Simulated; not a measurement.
# B71N72 (B vacancy in hexagonal BN, charge -1, 144-site cell): the cost of one run

Program: an electronic-structure code. Level of theory: DFT r2SCAN, scalar-relativistic, plane waves, PAW, and further levels as typed in the inputs. These are calculated values, not measurements.

**1. Starting point**

The structure is hexagonal, space group P-6m2 (No. 187). The conventional cell has a = 14.989 Å, b = 14.989 Å, c = 6.636 Å, α = 90.00°, β = 90.00°, γ = 120.00°. Around N (site symmetry mm2) lie 2 B at 1.39 Å. B (site symmetry m) has 3 N at 1.39 to 1.47 Å as nearest neighbours. Around N (site symmetry mm2) lie 3 B at 1.43 to 1.44 Å. Around N (site symmetry -6m2) lie 3 B at 1.44 Å. B (site symmetry mm2) has 3 N at 1.44 to 1.45 Å as nearest neighbours. N (site symmetry m) has 3 B at 1.43 to 1.47 Å as nearest neighbours. N (site symmetry m) has 3 B at 1.44 to 1.45 Å as nearest neighbours. Only part of the 37 independent sites is listed.

The input asks for a charge of -1 e on the cell.

Structure file:

```cif
data_structure
_symmetry_space_group_name_H-M 'P 1'
_symmetry_Int_Tables_number 1
_cell_length_a 14.9894
_cell_length_b 14.9894
_cell_length_c 6.6357
_cell_angle_alpha 90.000
_cell_angle_beta 90.000
_cell_angle_gamma 120.000
_cell_volume 1291.18
loop_
_atom_site_label
_atom_site_type_symbol
_atom_site_fract_x
_atom_site_fract_y
_atom_site_fract_z
_atom_site_occupancy
N1 N 0.11352 0.05314 0.25000 1
N2 N 0.11352 0.22705 0.25000 1
N3 N 0.93962 0.05314 0.25000 1
B1 B 0.05522 0.27606 0.25000 1
B2 B 0.05522 0.94583 0.25000 1
B3 B 0.22083 0.11144 0.25000 1
B4 B 0.22083 0.27606 0.25000 1
B5 B 0.89061 0.11144 0.25000 1
B6 B 0.89061 0.94583 0.25000 1
N4 N 0.27873 0.22270 0.25000 1
N5 N 0.94396 0.22270 0.25000 1
N6 N 0.94396 0.88793 0.25000 1
N7 N 0.05556 0.11111 0.75000 1
B7 B 0.11088 0.05579 0.75000 1
B8 B 0.11088 0.22175 0.75000 1
B9 B 0.94491 0.05579 0.75000 1
N8 N 0.11120 0.38929 0.25000 1
N9 N 0.11120 0.88857 0.25000 1
N10 N 0.27809 0.05546 0.25000 1
N11 N 0.27809 0.38929 0.25000 1
N12 N 0.77737 0.05546 0.25000 1
N13 N 0.77737 0.88857 0.25000 1
N14 N 0.05549 0.27778 0.75000 1
N15 N 0.05549 0.94438 0.75000 1
N16 N 0.22229 0.11118 0.75000 1
N17 N 0.22229 0.27778 0.75000 1
N18 N 0.88889 0.11118 0.75000 1
N19 N 0.88889 0.94438 0.75000 1
B10 B 0.22203 0.44406 0.25000 1
B11 B 0.22203 0.94463 0.25000 1
B12 B 0.38861 0.27764 0.25000 1
B13 B 0.72260 0.94463 0.25000 1
B14 B 0.88902 0.27764 0.25000 1
B15 B 0.88902 0.77805 0.25000 1
B16 B 0.27750 0.22208 0.75000 1
B17 B 0.94459 0.22208 0.75000 1
B18 B 0.94459 0.88917 0.75000 1
B19 B 0.05565 0.44422 0.25000 1
B20 B 0.05565 0.77809 0.25000 1
B21 B 0.38857 0.11102 0.25000 1
B22 B 0.38857 0.44422 0.25000 1
B23 B 0.72244 0.11102 0.25000 1
B24 B 0.72244 0.77809 0.25000 1
B25 B 0.11094 0.38848 0.75000 1
B26 B 0.11094 0.88913 0.75000 1
B27 B 0.27754 0.05573 0.75000 1
B28 B 0.27754 0.38848 0.75000 1
B29 B 0.77819 0.05573 0.75000 1
B30 B 0.77819 0.88913 0.75000 1
N20 N 0.44471 0.22227 0.25000 1
N21 N 0.44471 0.38910 0.25000 1
N22 N 0.77756 0.22227 0.25000 1
N23 N 0.77756 0.72196 0.25000 1
N24 N 0.94439 0.38910 0.25000 1
N25 N 0.94439 0.72196 0.25000 1
N26 N 0.22220 0.44440 0.75000 1
N27 N 0.22220 0.94447 0.75000 1
N28 N 0.38901 0.27784 0.75000 1
N29 N 0.72227 0.94447 0.75000 1
N30 N 0.88883 0.27784 0.75000 1
N31 N 0.88883 0.77766 0.75000 1
N32 N 0.27786 0.55573 0.25000 1
N33 N 0.27786 0.88880 0.25000 1
N34 N 0.61093 0.88880 0.25000 1
N35 N 0.05550 0.44443 0.75000 1
N36 N 0.05550 0.77774 0.75000 1
N37 N 0.38893 0.11117 0.75000 1
N38 N 0.38893 0.44443 0.75000 1
N39 N 0.72224 0.11117 0.75000 1
N40 N 0.72224 0.77774 0.75000 1
B31 B 0.44434 0.22225 0.75000 1
B32 B 0.44434 0.38876 0.75000 1
B33 B 0.77791 0.22225 0.75000 1
B34 B 0.77791 0.72233 0.75000 1
B35 B 0.94442 0.38876 0.75000 1
B36 B 0.94442 0.72233 0.75000 1
N41 N 0.11121 0.55569 0.25000 1
N42 N 0.11121 0.72219 0.25000 1
N43 N 0.44448 0.05545 0.25000 1
N44 N 0.44448 0.55569 0.25000 1
N45 N 0.61097 0.05545 0.25000 1
N46 N 0.61097 0.72219 0.25000 1
B37 B 0.22227 0.61107 0.25000 1
B38 B 0.22227 0.77787 0.25000 1
B39 B 0.38879 0.61107 0.25000 1
B40 B 0.38879 0.94439 0.25000 1
B41 B 0.55543 0.27767 0.25000 1
B42 B 0.55543 0.44442 0.25000 1
B43 B 0.55560 0.77787 0.25000 1
B44 B 0.55560 0.94439 0.25000 1
B45 B 0.72224 0.27767 0.25000 1
B46 B 0.72224 0.61124 0.25000 1
B47 B 0.88899 0.44442 0.25000 1
B48 B 0.88899 0.61124 0.25000 1
B49 B 0.27765 0.55529 0.75000 1
B50 B 0.27765 0.88902 0.75000 1
B51 B 0.61138 0.88902 0.75000 1
B52 B 0.11101 0.55540 0.75000 1
B53 B 0.11101 0.72228 0.75000 1
B54 B 0.44439 0.05566 0.75000 1
B55 B 0.44439 0.55540 0.75000 1
B56 B 0.61127 0.05566 0.75000 1
B57 B 0.61127 0.72228 0.75000 1
N47 N 0.61116 0.38891 0.25000 1
N48 N 0.77775 0.38891 0.25000 1
N49 N 0.77775 0.55550 0.25000 1
N50 N 0.22220 0.61109 0.75000 1
N51 N 0.22220 0.77778 0.75000 1
N52 N 0.38889 0.61109 0.75000 1
N53 N 0.38889 0.94447 0.75000 1
N54 N 0.55562 0.27782 0.75000 1
N55 N 0.55562 0.44446 0.75000 1
N56 N 0.55558 0.77778 0.75000 1
N57 N 0.55558 0.94447 0.75000 1
N58 N 0.72221 0.27782 0.75000 1
N59 N 0.72221 0.61105 0.75000 1
N60 N 0.88884 0.44446 0.75000 1
N61 N 0.88884 0.61105 0.75000 1
B58 B 0.05566 0.61116 0.25000 1
B59 B 0.55550 0.11100 0.25000 1
B60 B 0.55550 0.61116 0.25000 1
N62 N 0.61109 0.22218 0.25000 1
N63 N 0.61109 0.55557 0.25000 1
N64 N 0.94448 0.55557 0.25000 1
B61 B 0.61110 0.38888 0.75000 1
B62 B 0.77779 0.38888 0.75000 1
B63 B 0.77779 0.55557 0.75000 1
N65 N 0.27784 0.72225 0.25000 1
N66 N 0.44441 0.72225 0.25000 1
N67 N 0.44441 0.88883 0.25000 1
N68 N 0.05552 0.61109 0.75000 1
N69 N 0.55558 0.11115 0.75000 1
N70 N 0.55558 0.61109 0.75000 1
B64 B 0.61114 0.22227 0.75000 1
B65 B 0.61114 0.55553 0.75000 1
B66 B 0.94439 0.55553 0.75000 1
B67 B 0.38889 0.77778 0.25000 1
B68 B 0.72222 0.44444 0.25000 1
B69 B 0.27770 0.72219 0.75000 1
B70 B 0.44448 0.72219 0.75000 1
B71 B 0.44448 0.88896 0.75000 1
N71 N 0.38889 0.77778 0.75000 1
N72 N 0.72222 0.44445 0.75000 1
```

**2. Single point: B71N72 defect cell, moments +++, charge -1**

It takes the final geometry of an earlier run.

File input.yaml:

```yaml
crystal:
  lattice:
    - [14.9894400006, -4.0e-10, 0.0]
    - [-7.4947200006, 12.9812358296, 0.0]
    - [0.0, 0.0, 6.6357]
  atoms:
    - { symbol: "N", position: [0.1135214032, 0.0531428713, 0.25], spin: 0.666667 }
    - { symbol: "N", position: [0.1135214032, 0.2270451986, 0.25], spin: 0.666667 }
    - { symbol: "N", position: [0.9396153364, 0.0531410015, 0.25], spin: 0.666666 }
    - { symbol: B, position: [0.0552218062, 0.2760566246, 0.25] }
    - { symbol: B, position: [0.0552218062, 0.9458318483, 0.25] }
    - { symbol: B, position: [0.2208323231, 0.1114421707, 0.25] }
    - { symbol: B, position: [0.2208323231, 0.2760568191, 0.25] }
    - { symbol: B, position: [0.8906058224, 0.1114427954, 0.25] }
    - { symbol: B, position: [0.8906058224, 0.9458296937, 0.25] }
    - { symbol: "N", position: [0.2787319263, 0.2226992965, 0.25] }
    - { symbol: "N", position: [0.943964648, 0.2226995033, 0.25] }
    - { symbol: "N", position: [0.943964648, 0.8879318113, 0.25] }
    - { symbol: "N", position: [0.0555574085, 0.1111120376, 0.75] }
    - { symbol: B, position: [0.1108786723, 0.0557907988, 0.75] }
    - { symbol: B, position: [0.1108786723, 0.2217545401, 0.75] }
    - { symbol: B, position: [0.9449149571, 0.0557908119, 0.75] }
    - { symbol: "N", position: [0.1112007543, 0.3892940742, 0.25] }
    - { symbol: "N", position: [0.1112007543, 0.8885733467, 0.25] }
    - { symbol: "N", position: [0.278090827, 0.055463333, 0.25] }
    - { symbol: "N", position: [0.278090827, 0.3892941607, 0.25] }
    - { symbol: "N", position: [0.7773688741, 0.0554630771, 0.25] }
    - { symbol: "N", position: [0.7773688741, 0.8885724637, 0.25] }
    - { symbol: "N", position: [0.0554871891, 0.2777785252, 0.75] }
    - { symbol: "N", position: [0.0554871891, 0.9443753306, 0.75] }
    - { symbol: "N", position: [0.2222941395, 0.1111822852, 0.75] }
    - { symbol: "N", position: [0.2222941395, 0.277778521, 0.75] }
    - { symbol: "N", position: [0.8888909844, 0.1111823167, 0.75] }
    - { symbol: "N", position: [0.8888909844, 0.9443753344, 0.75] }
    - { symbol: B, position: [0.2220294821, 0.4440615142, 0.25] }
    - { symbol: B, position: [0.2220294821, 0.9446346345, 0.25] }
    - { symbol: B, position: [0.3886116489, 0.2776391578, 0.25] }
    - { symbol: B, position: [0.7226019475, 0.9446343071, 0.25] }
    - { symbol: B, position: [0.8890248082, 0.2776394002, 0.25] }
    - { symbol: B, position: [0.8890248082, 0.7780520747, 0.25] }
    - { symbol: B, position: [0.2774978183, 0.2220822425, 0.75] }
    - { symbol: B, position: [0.9445872722, 0.222082251, 0.75] }
    - { symbol: B, position: [0.9445872722, 0.8891716879, 0.75] }
    - { symbol: B, position: [0.055646956, 0.4442209555, 0.25] }
    - { symbol: B, position: [0.055646956, 0.7780926672, 0.25] }
    - { symbol: B, position: [0.3885714024, 0.1110172013, 0.25] }
    - { symbol: B, position: [0.3885714024, 0.4442208678, 0.25] }
    - { symbol: B, position: [0.722442485, 0.1110171861, 0.25] }
    - { symbol: B, position: [0.722442485, 0.7780919656, 0.25] }
    - { symbol: B, position: [0.1109421587, 0.3884778862, 0.75] }
    - { symbol: B, position: [0.1109421587, 0.8891309392, 0.75] }
    - { symbol: B, position: [0.2775385738, 0.055727352, 0.75] }
    - { symbol: B, position: [0.2775385738, 0.3884778884, 0.75] }
    - { symbol: B, position: [0.7781916522, 0.0557273702, 0.75] }
    - { symbol: B, position: [0.7781916522, 0.8891309486, 0.75] }
    - { symbol: "N", position: [0.4447063333, 0.2222693729, 0.25] }
    - { symbol: "N", position: [0.4447063333, 0.389103627, 0.25] }
    - { symbol: "N", position: [0.7775603014, 0.2222693826, 0.25] }
    - { symbol: "N", position: [0.7775603014, 0.7219575855, 0.25] }
    - { symbol: "N", position: [0.94439479, 0.3891037779, 0.25] }
    - { symbol: "N", position: [0.94439479, 0.7219576788, 0.25] }
    - { symbol: "N", position: [0.2222028836, 0.4444029413, 0.75] }
    - { symbol: "N", position: [0.2222028836, 0.9444666089, 0.75] }
    - { symbol: "N", position: [0.3890075273, 0.277837097, 0.75] }
    - { symbol: "N", position: [0.7222665948, 0.9444666307, 0.75] }
    - { symbol: "N", position: [0.888832395, 0.2778371168, 0.75] }
    - { symbol: "N", position: [0.888832395, 0.7776619449, 0.75] }
    - { symbol: "N", position: [0.2778648, 0.5557322118, 0.25] }
    - { symbol: "N", position: [0.2778648, 0.8887992549, 0.25] }
    - { symbol: "N", position: [0.6109314272, 0.888799047, 0.25] }
    - { symbol: "N", position: [0.0555013252, 0.4444326475, 0.75] }
    - { symbol: "N", position: [0.0555013252, 0.7777353443, 0.75] }
    - { symbol: "N", position: [0.3889341438, 0.1111681701, 0.75] }
    - { symbol: "N", position: [0.3889341438, 0.4444326404, 0.75] }
    - { symbol: "N", position: [0.722236864, 0.111168182, 0.75] }
    - { symbol: "N", position: [0.722236864, 0.7777353486, 0.75] }
    - { symbol: B, position: [0.4443420899, 0.2222518984, 0.75] }
    - { symbol: B, position: [0.4443420899, 0.3887568581, 0.75] }
    - { symbol: B, position: [0.7779126499, 0.2222519192, 0.75] }
    - { symbol: B, position: [0.7779126499, 0.7223273974, 0.75] }
    - { symbol: B, position: [0.944417616, 0.3887568819, 0.75] }
    - { symbol: B, position: [0.944417616, 0.7223274007, 0.75] }
    - { symbol: "N", position: [0.1112108251, 0.5556887921, 0.25] }
    - { symbol: "N", position: [0.1112108251, 0.7221886997, 0.25] }
    - { symbol: "N", position: [0.4444752925, 0.0554533157, 0.25] }
    - { symbol: "N", position: [0.4444752925, 0.5556886435, 0.25] }
    - { symbol: "N", position: [0.610974864, 0.0554532471, 0.25] }
    - { symbol: "N", position: [0.610974864, 0.7221882836, 0.25] }
    - { symbol: B, position: [0.2222703991, 0.6110660366, 0.25] }
    - { symbol: B, position: [0.2222703991, 0.7778710292, 0.25] }
    - { symbol: B, position: [0.3887929865, 0.6110659439, 0.25] }
    - { symbol: B, position: [0.3887929865, 0.9443937092, 0.25] }
    - { symbol: B, position: [0.5554270127, 0.2776705658, 0.25] }
    - { symbol: B, position: [0.5554270127, 0.4444231136, 0.25] }
    - { symbol: B, position: [0.5555977531, 0.7778707934, 0.25] }
    - { symbol: B, position: [0.5555977531, 0.9443936264, 0.25] }
    - { symbol: B, position: [0.7222408447, 0.2776705988, 0.25] }
    - { symbol: B, position: [0.7222408447, 0.6112369126, 0.25] }
    - { symbol: B, position: [0.8889936048, 0.4444232693, 0.25] }
    - { symbol: B, position: [0.8889936048, 0.6112370022, 0.25] }
    - { symbol: B, position: [0.2776466341, 0.5552904076, 0.75] }
    - { symbol: B, position: [0.2776466341, 0.8890228931, 0.75] }
    - { symbol: B, position: [0.6113791421, 0.8890229044, 0.75] }
    - { symbol: B, position: [0.1110077945, 0.5553962745, 0.75] }
    - { symbol: B, position: [0.1110077945, 0.7222781866, 0.75] }
    - { symbol: B, position: [0.4443913315, 0.0556617324, 0.75] }
    - { symbol: B, position: [0.4443913315, 0.5553962657, 0.75] }
    - { symbol: B, position: [0.6112732501, 0.0556617378, 0.75] }
    - { symbol: B, position: [0.6112732501, 0.7222781789, 0.75] }
    - { symbol: "N", position: [0.6111610867, 0.3889138767, 0.25] }
    - { symbol: "N", position: [0.7777502886, 0.3889139207, 0.25] }
    - { symbol: "N", position: [0.7777502886, 0.5555030345, 0.25] }
    - { symbol: "N", position: [0.2221976903, 0.6110870922, 0.75] }
    - { symbol: "N", position: [0.2221976903, 0.7777772647, 0.75] }
    - { symbol: "N", position: [0.3888922463, 0.6110870933, 0.75] }
    - { symbol: "N", position: [0.3888922463, 0.9444718197, 0.75] }
    - { symbol: "N", position: [0.5556193768, 0.2778249329, 0.75] }
    - { symbol: "N", position: [0.5556193768, 0.4444611106, 0.75] }
    - { symbol: "N", position: [0.5555824318, 0.7777772769, 0.75] }
    - { symbol: "N", position: [0.5555824318, 0.9444718215, 0.75] }
    - { symbol: "N", position: [0.7222083718, 0.2778249419, 0.75] }
    - { symbol: "N", position: [0.7222083718, 0.6110500966, 0.75] }
    - { symbol: "N", position: [0.8888445619, 0.4444611265, 0.75] }
    - { symbol: "N", position: [0.8888445619, 0.6110501021, 0.75] }
    - { symbol: B, position: [0.0556625422, 0.6111646044, 0.25] }
    - { symbol: B, position: [0.5554992715, 0.1110016642, 0.25] }
    - { symbol: B, position: [0.5554992715, 0.6111642739, 0.25] }
    - { symbol: "N", position: [0.6110897632, 0.2221822513, 0.25] }
    - { symbol: "N", position: [0.6110897632, 0.5555741786, 0.25] }
    - { symbol: "N", position: [0.9444819799, 0.5555743233, 0.25] }
    - { symbol: B, position: [0.6110979008, 0.3888822837, 0.75] }
    - { symbol: B, position: [0.7777872239, 0.3888822964, 0.75] }
    - { symbol: B, position: [0.7777872239, 0.5555715942, 0.75] }
    - { symbol: "N", position: [0.27783873, 0.7222526983, 0.25] }
    - { symbol: "N", position: [0.4444111977, 0.7222525992, 0.25] }
    - { symbol: "N", position: [0.4444111977, 0.8888252652, 0.25] }
    - { symbol: "N", position: [0.0555158488, 0.6110912578, 0.75] }
    - { symbol: "N", position: [0.5555782399, 0.1111536536, 0.75] }
    - { symbol: "N", position: [0.5555782399, 0.6110912529, 0.75] }
    - { symbol: B, position: [0.6111387567, 0.2222746864, 0.75] }
    - { symbol: B, position: [0.6111387567, 0.555530737, 0.75] }
    - { symbol: B, position: [0.9443948352, 0.5555307509, 0.75] }
    - { symbol: B, position: [0.3888870706, 0.7777768686, 0.25] }
    - { symbol: B, position: [0.7222205293, 0.444443598, 0.25] }
    - { symbol: B, position: [0.2777049177, 0.7221857922, 0.75] }
    - { symbol: B, position: [0.4444837455, 0.7221857947, 0.75] }
    - { symbol: B, position: [0.4444837455, 0.8889646175, 0.75] }
    - { symbol: "N", position: [0.388890794, 0.7777787304, 0.75] }
    - { symbol: "N", position: [0.7222241005, 0.4444453836, 0.75] }
magnetization:
  spin_polarized: true
total_charge: -1
scf:
  occupations: { method: explicit, values: { up: [[1, 1, 1]], down: [[1, 0, 0]] } }
  n_extra_bands: 6
output:
  forces: true
  stress: false
  eigenvalues: true
  efg: { quadrupole_moments_barn: { "N": 0.02044 } }
kpoints:
  mp_grid: { grid: [1, 1, 1] }
hamiltonian:
  xc: r2scan
```

On the command line:

```
$ dft run input.yaml --threads 8 --pin off --max-ram 18432MiB --backend cpu --events-out ev --progress --plain --runs-dir out
```

Q: Estimate wall time and peak memory on 8 threads of Intel Xeon 6975P-C (Granite Rapids), shared host.

About 40 s, with a peak of 5.5 GiB.
